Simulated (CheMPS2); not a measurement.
# SnO (tin(ii) oxide): DMRG/STO-6G, part 2 of 2

CheMPS2 1.8.12. The steps go on from the part before.

### 3 The doublet anion: a single-point energy at DMRG/STO-6G

Contents of integrals.py:

```python
from pyscf import ao2mo, cc, dft, gto, mcscf, mp, scf
from pyscf.tools import fcidump

geom = [
    ("O", (0.000000, 0.000000, 0.000000)),
    ("Sn", (0.000000, 0.000000, 1.803580)),
]
mol = gto.M(
    atom=geom,
    basis="sto-6g",
    charge=-1,
    spin=1,
    verbose=4,
)
print("nao: %d" % (mol.nao))
mf = scf.ROHF(mol)
mf.conv_tol = 1e-10
mf.max_cycle = 200
mf.kernel()
if not mf.converged:
    mf = mf.newton().run(mf.mo_coeff, mf.mo_occ)
print(f"E(HF): {mf.e_tot:.10f}")
ref = scf.UHF(mol).run(mf.make_rdm1(), conv_tol=1e-10)
pt = mp.MP2(ref, frozen=19).run()
mycc = cc.CCSD(ref, frozen=19)
mycc.max_cycle = 150
mycc.kernel()
print(f"MP2 total energy: {pt.e_tot:.10f}")
if mycc.converged:
    print(f"CCSD total energy: {mycc.e_tot:.10f}")
    print("CCSD(T) total energy: %.10f" % (mycc.e_tot + mycc.ccsd_t()))
ks = dft.UKS(mol, xc="b3lyp").set(conv_tol=1e-9, verbose=3).run(mf.make_rdm1())
if ks.converged:
    print(f"E(B3LYP): {ks.e_tot:.8f}")
ks = dft.UKS(mol, xc="lda,vwn5").set(conv_tol=1e-9, verbose=3).run(mf.make_rdm1())
if ks.converged:
    print("E(SVWN5): %.8f" % (ks.e_tot))
ks = dft.UKS(mol, xc="pbe").set(conv_tol=1e-9, verbose=3).run(mf.make_rdm1())
if ks.converged:
    print("E(PBE): %.8f" % (ks.e_tot))
ks = dft.UKS(mol, xc="blyp").set(conv_tol=1e-9, verbose=3).run(mf.make_rdm1())
if ks.converged:
    print("E(BLYP): %.8f" % (ks.e_tot))
ks = dft.UKS(mol, xc="bhandhlyp").set(conv_tol=1e-9, verbose=3).run(mf.make_rdm1())
if ks.converged:
    print(f"E(BHLYP): {ks.e_tot:.8f}")
occ_no, mo = mcscf.addons.make_natural_orbitals(mp.MP2(mf.to_uhf(), frozen=19).run())
mf.mo_coeff = mo
cas = mcscf.CASCI(mf, 13, 21)
h1, ecore = cas.get_h1eff()
fcidump.from_integrals("FCIDUMP", h1, cas.get_h2eff(), 13, 21, nuc=ecore, ms=1)
ci = mcscf.CASCI(mf, 13, (11, 10))
ci.fix_spin_(ss=0.75)
ci.fcisolver.conv_tol = 1e-10
ci.fcisolver.max_cycle = 200
ci.kernel()
print(f"E(FCI): {ci.e_tot:.10f}")
```

Contents of dmrg.input:

```
FCIDUMP = FCIDUMP
GROUP = 0
MULTIPLICITY = 2
NELECTRONS = 21
IRREP = 0
EXCITATION = 0
SWEEP_STATES = 75, 100, 100
SWEEP_ENERGY_CONV = 1e-05, 1e-05, 1e-07
SWEEP_MAX_SWEEPS = 2, 3, 6
SWEEP_NOISE_PREFAC = 0.05, 0.005, 0.0
SWEEP_DVDSON_RTOL = 3e-05, 3e-05, 3e-06
NOCC = 0
NACT = 13
NVIR = 0
MOLCAS_FIEDLER = TRUE
PRINT_CORR = TRUE
TMP_FOLDER = .
```

Run with:

```
$ python integrals.py && chemps2 --file=dmrg.input
```

Standard output:

```text
$ python integrals.py

[INPUT] verbose = 4
[INPUT] num. atoms = 2
[INPUT] num. electrons = 59
[INPUT] charge = -1
[INPUT] spin (= nelec alpha-beta = 2S) = 1
[INPUT] symmetry False subgroup None
[INPUT] Mole.unit = angstrom
[INPUT] Symbol           X                Y                Z      unit          X                Y                Z       unit  Magmom
[INPUT]  1 O      0.000000000000   0.000000000000   0.000000000000 AA    0.000000000000   0.000000000000   0.000000000000 Bohr   0.0
[INPUT]  2 Sn     0.000000000000   0.000000000000   1.803580000000 AA    0.000000000000   0.000000000000   3.408272243743 Bohr   0.0

nuclear repulsion = 117.361516743366
number of shells = 14
number of NR pGTOs = 192
number of NR cGTOs = 32
basis = sto-6g
ecp = {}
CPU time:         0.84
nao: 32

******** <class 'pyscf.scf.rohf.ROHF'> ********
method = ROHF
initial guess = minao
damping factor = 0
level_shift factor = 0
DIIS = <class 'pyscf.scf.diis.CDIIS'>
diis_start_cycle = 1
diis_space = 8
diis_damp = 0
SCF conv_tol = 1e-10
SCF conv_tol_grad = None
SCF max_cycles = 200
direct_scf = True
direct_scf_tol = 1e-13
chkfile to save SCF result = tmpnbcbp3_3
max_memory 1800 MB (current use 118 MB)
num. doubly occ = 29  num. singly occ = 1
Set gradient conv threshold to 1e-05
init E= -6054.11440083688

[... the frontier-level lines of each cycle are left out ...]

cycle= 1 E= -6068.40970922521  delta_E= -14.3  |g|= 0.534  |ddm|= 1.69
cycle= 2 E= -6068.1117053485  delta_E= 0.298  |g|= 1.09  |ddm|=  1.7
cycle= 3 E= -6068.57913959633  delta_E= -0.467  |g|= 0.0397  |ddm|= 1.03
cycle= 4 E= -6068.57999963888  delta_E= -0.00086  |g|= 0.0073  |ddm|= 0.0607
cycle= 5 E= -6068.58009647884  delta_E= -9.68e-05  |g|= 0.00548  |ddm|= 0.022
cycle= 6 E= -6068.58014616604  delta_E= -4.97e-05  |g|= 0.00547  |ddm|= 0.0116
cycle= 7 E= -6068.5800636432  delta_E= 8.25e-05  |g|= 0.00535  |ddm|= 0.0193
cycle= 8 E= -6068.58087823164  delta_E= -0.000815  |g|= 0.0265  |ddm|= 0.537
cycle= 9 E= -6068.58028361234  delta_E= 0.000595  |g|= 0.0191  |ddm|= 0.0868
cycle= 10 E= -6068.57949887364  delta_E= 0.000785  |g|= 0.00512  |ddm|= 0.241
cycle= 11 E= -6068.57950371259  delta_E= -4.84e-06  |g|= 0.00483  |ddm|= 0.0151
cycle= 12 E= -6068.5795454814  delta_E= -4.18e-05  |g|= 0.00149  |ddm|= 0.0334
cycle= 13 E= -6068.57951098165  delta_E= 3.45e-05  |g|= 0.000283  |ddm|= 0.0551
cycle= 14 E= -6068.57951056885  delta_E= 4.13e-07  |g|= 0.000131  |ddm|= 0.0068
cycle= 15 E= -6068.57951055354  delta_E= 1.53e-08  |g|= 3.04e-06  |ddm|= 0.00128
cycle= 16 E= -6068.57951055346  delta_E= 8.37e-11  |g|= 1.5e-06  |ddm|= 8.49e-05
Extra cycle  E= -6068.57951055345  delta_E= 1.82e-12  |g|= 1.41e-06  |ddm|= 3.2e-06
converged SCF energy = -6068.57951055345
E(HF): -6068.5795105535

******** <class 'pyscf.scf.uhf.UHF'> ********
method = UHF
initial guess = minao
damping factor = 0
level_shift factor = 0
DIIS = <class 'pyscf.scf.diis.CDIIS'>
diis_start_cycle = 1
diis_space = 8
diis_damp = 0
SCF conv_tol = 1e-10
SCF conv_tol_grad = None
SCF max_cycles = 50
direct_scf = True
direct_scf_tol = 1e-13
chkfile to save SCF result = tmpm3ile94k
max_memory 1800 MB (current use 124 MB)
[... 53 lines left out ...]
SCF not converged.
SCF energy = -6068.57981680037 after 50 cycles  <S^2> = 0.75697849  2S+1 = 2.0069664
[... 25 lines left out ...]
Init t2, MP2 energy = -0.114167857202092
[... 22 lines left out ...]
UCCSD converged
[... 1 line left out ...]
MP2 total energy: -6068.6939703766
CCSD total energy: -6068.6949883978
[... 1 line left out ...]
CCSD(T) total energy: -6068.7106543397
[... 9 lines left out ...]
converged SCF energy = -6071.14087422137  <S^2> = 0.75040915  2S+1 = 2.0004091
[... 15 lines left out ...]
SCF not converged.
SCF energy = -6064.78716938401 after 50 cycles  <S^2> = 0.75052227  2S+1 = 2.0005222
[... 9 lines left out ...]
SCF not converged.
SCF energy = -6070.5022168876 after 50 cycles  <S^2> = 0.75035306  2S+1 = 2.000353
[... 9 lines left out ...]
SCF not converged.
SCF energy = -6071.04585913879 after 50 cycles  <S^2> = 0.75110005  2S+1 = 2.0010998
[... 9 lines left out ...]
converged SCF energy = -6071.2383006227  <S^2> = 0.751089  2S+1 = 2.0010887
[... 15 lines left out ...]
sorting_mo_energy = False
[... 15 lines left out ...]
CASCI converged
[... 64 lines left out ...]
***     Minimum energy           = -6068.6698196903
***     Maximum discarded weight = 0
[... 26 lines left out ...]
***     Minimum energy           = -6068.71171944466
***     Maximum discarded weight = 3.44846183653659e-08
[... 6 lines left out ...]
***     Minimum energy           = -6068.71172095913
***     Maximum discarded weight = 2.89096628733477e-08
[... 5 lines left out ...]
***     Minimum energy           = -6068.71172102284
***     Maximum discarded weight = 3.04315422269122e-08
[... 7 lines left out ...]
***     Maximum discarded weight during the last sweep     = 3.04315422269122e-08
[... 5 lines left out ...]
***     Minimum energy           = -6068.71172107184
***     Maximum discarded weight = 2.04481010895509e-10
[... 5 lines left out ...]
***     Minimum energy           = -6068.71172107342
***     Maximum discarded weight = 2.97014948678099e-10
[... 7 lines left out ...]
***     Maximum discarded weight during the last sweep     = 2.97014948678099e-10
[... 5 lines left out ...]
***     Minimum energy           = -6068.71172107403
***     Maximum discarded weight = 3.43729398261176e-10
[... 5 lines left out ...]
***     Minimum energy           = -6068.71172107409
***     Maximum discarded weight = 2.75586478364633e-10
[... 6 lines left out ...]
***     Minimum energy encountered during the last sweep   = -6068.71172107409
***     Maximum discarded weight during the last sweep     = 2.75586478364633e-10
******************************************************************
********************************************
***  2-RDM and Correlations calculation  ***
********************************************
   N(N-1)                     = 420
   Double trace of DMRG 2-RDM = 420.000000000001
   Econst + 0.5 * trace(2DM-A * Ham) = -6068.71172107333
   NOON of irrep A = [ 1.99997209638578 , 1.99996490544896 , 1.99995615082522 , 1.99991234945433 , 1.99978852923412 , 1.99864219701342 , 1.98480614198648 , 1.95628313917623 , 1.94870815938941 , 1.8263690510321 , 1.04986225630245 , 0.185530408647711 , 0.0502046151038185 ].
   Single-orbital entropies (Hamiltonian index order is used!) = [ 0.000700479503687526 , 0.00144036248960804 , 0.000391749433621012 , 0.000598261036154962 , 0.00233171286893543 , 0.00915057381671277 , 0.0703246150398693 , 0.198618834404872 , 0.484082787790212 , 0.239089217067004 , 0.49984593147564 , 0.859137463071964 , 0.222927174228869 ].
   Idistance(0) = 1.74514869834133
   Idistance(1) = 3.73636021780233
   Idistance(2) = 10.9723895577093
***************************************************
***  Timing information 2-RDM and Correlations  ***
***************************************************
***     Elapsed wall time        = 0.478684 seconds
***************************************************
--------------------------------------------------------
Spin correlation function = 4 * ( < S_i^z S_j^z > - < S_i^z > * < S_j^z > )
Hamiltonian index order is used!

   Columns 1 to 8

    0.000056   -0.000001    0.000002   -0.000001   -0.000002   -0.000000   -0.000034   -0.000002
   -0.000001    0.000128   -0.000001   -0.000001    0.000000   -0.000000   -0.000008    0.000000
    0.000002   -0.000001    0.000029   -0.000001   -0.000002   -0.000000   -0.000012   -0.000000
[... 9 lines of this table left out ...]
    0.000002   -0.000012    0.000001   -0.000009   -0.000012    0.000049   -0.000195   -0.026000

   Columns 9 to 13

   -0.000004    0.000000   -0.000011   -0.000002    0.000002
   -0.000046   -0.000004   -0.000044    0.000011   -0.000012
   -0.000001    0.000000   -0.000010    0.000000    0.000001
[... 9 lines of this table left out ...]
    0.003535    0.001802   -0.007249   -0.000232    0.033384

--------------------------------------------------------
Spin-flip correlation function = < S_i^+ S_j^- > + < S_i^- S_j^+ >
Hamiltonian index order is used!

   Columns 1 to 8

    0.000056   -0.000001    0.000002   -0.000001   -0.000002   -0.000000   -0.000034   -0.000002
   -0.000001    0.000128   -0.000001   -0.000001    0.000000   -0.000000   -0.000008    0.000000
    0.000002   -0.000001    0.000029   -0.000001   -0.000002   -0.000000   -0.000012   -0.000000
[... 9 lines of this table left out ...]
    0.000002   -0.000012    0.000001   -0.000009   -0.000012    0.000049   -0.000195   -0.026000

   Columns 9 to 13

   -0.000004    0.000000   -0.000011   -0.000002    0.000002
   -0.000046   -0.000004   -0.000044    0.000011   -0.000012
   -0.000001    0.000000   -0.000010    0.000000    0.000001
[... 9 lines of this table left out ...]
    0.003535    0.001802   -0.007249   -0.000232    0.033384

--------------------------------------------------------
Density correlation function = < n_i n_j > - < n_i > * < n_j >
Hamiltonian index order is used!

   Columns 1 to 8

    0.000073    0.000004    0.000005    0.000002    0.000002    0.000000    0.000033    0.000002
    0.000004    0.000152    0.000002    0.000004    0.000022    0.000000    0.000008    0.000005
    0.000005    0.000002    0.000042    0.000003    0.000002    0.000000    0.000012    0.000001
[... 9 lines of this table left out ...]
   -0.000020   -0.000054   -0.000013   -0.000039   -0.000369   -0.001010   -0.008396   -0.056622

   Columns 9 to 13

   -0.000003    0.000004   -0.000092   -0.000011   -0.000020
    0.000027    0.000006   -0.000164   -0.000012   -0.000054
   -0.000003    0.000000   -0.000032   -0.000019   -0.000013
[... 9 lines of this table left out ...]
   -0.023995   -0.012162    0.023203    0.010750    0.068726

--------------------------------------------------------
Singlet diradical correlation function = < d_i,up d_j,down > + < d_i,down d_j,up > - < d_i,up > * < d_j,down > - < d_i,down > * < d_j,up >
Hamiltonian index order is used!

   Columns 1 to 8

   -0.000000    0.000002    0.000002    0.000001    0.000002    0.000000    0.000034    0.000002
    0.000002   -0.000000    0.000001    0.000003    0.000011    0.000000    0.000008    0.000003
    0.000002    0.000001   -0.000000    0.000002    0.000002    0.000000    0.000012    0.000001
[... 9 lines of this table left out ...]
    0.000006    0.000027    0.000004    0.000017    0.000075    0.000180    0.002172    0.026757

   Columns 9 to 13

    0.000004    0.000002    0.000011   -0.000004    0.000006
    0.000045    0.000005    0.000056   -0.000011    0.000027
    0.000001   -0.000000    0.000016   -0.000012    0.000004
[... 9 lines of this table left out ...]
    0.006307    0.003618    0.011716   -0.004416   -0.000557

--------------------------------------------------------
Two-orbital mutual information = 0.5 * ( s1(i) + s1(j) - s2(i,j) ) * ( 1 - delta(i,j) )
Hamiltonian index order is used!

   Columns 1 to 8

    0           0.000014    0.000022    0.000005    0.000011    0.000007    0.000186    0.000007
    0.000014    0           0.000008    0.000012    0.000069    0.000008    0.000035    0.000011
    0.000022    0.000008    0           0.000012    0.000006    0.000005    0.000043    0.000005
[... 9 lines of this table left out ...]
    0.000024    0.000057    0.000015    0.000052    0.000649    0.001289    0.015068    0.109512

   Columns 9 to 13

    0.000013    0.000009    0.000079    0.000007    0.000024
    0.000167    0.000014    0.000292    0.000006    0.000057
    0.000008    0.000007    0.000050    0.000033    0.000015
[... 9 lines of this table left out ...]
    0.019399    0.009170    0.020689    0.007147    0

--------------------------------------------------------
```

Run time: 69 s. Hardware: 1 thread of Arm Neoverse N1, shared host; peak memory 0.19 GiB.

### 4 Results

This closing draws on all 2 parts.

Level: DMRG/STO-6G, 19 core orbitals frozen.

```
                                          quantity           value
                  run 1, DMRG/STO-6G: total energy  -6068.95382 Eh
run 1, DMRG/STO-6G: T1 diagnostic of the CCSD step           0.038
                       doublet anion: total energy  -6068.71172 Eh
 vertical electron affinity (to the doublet anion)       -6.588 eV
```

What this shows: The anion lies 6.59 eV (152 kcal/mol) above the neutral: the electron isn't bound at this level, and such a value depends on the basis. Without diffuse functions anions come out too high. In a minimal basis such a difference can be off by several eV, whatever the method. The T1 diagnostic (run 1, DMRG/STO-6G) of 0.038 is above the customary mark for such species, so a single reference may not serve. Relativity is left out (run 1, DMRG/STO-6G) although the molecule holds a heavy atom. Relativity is left out (doublet anion) although the molecule holds a heavy atom.
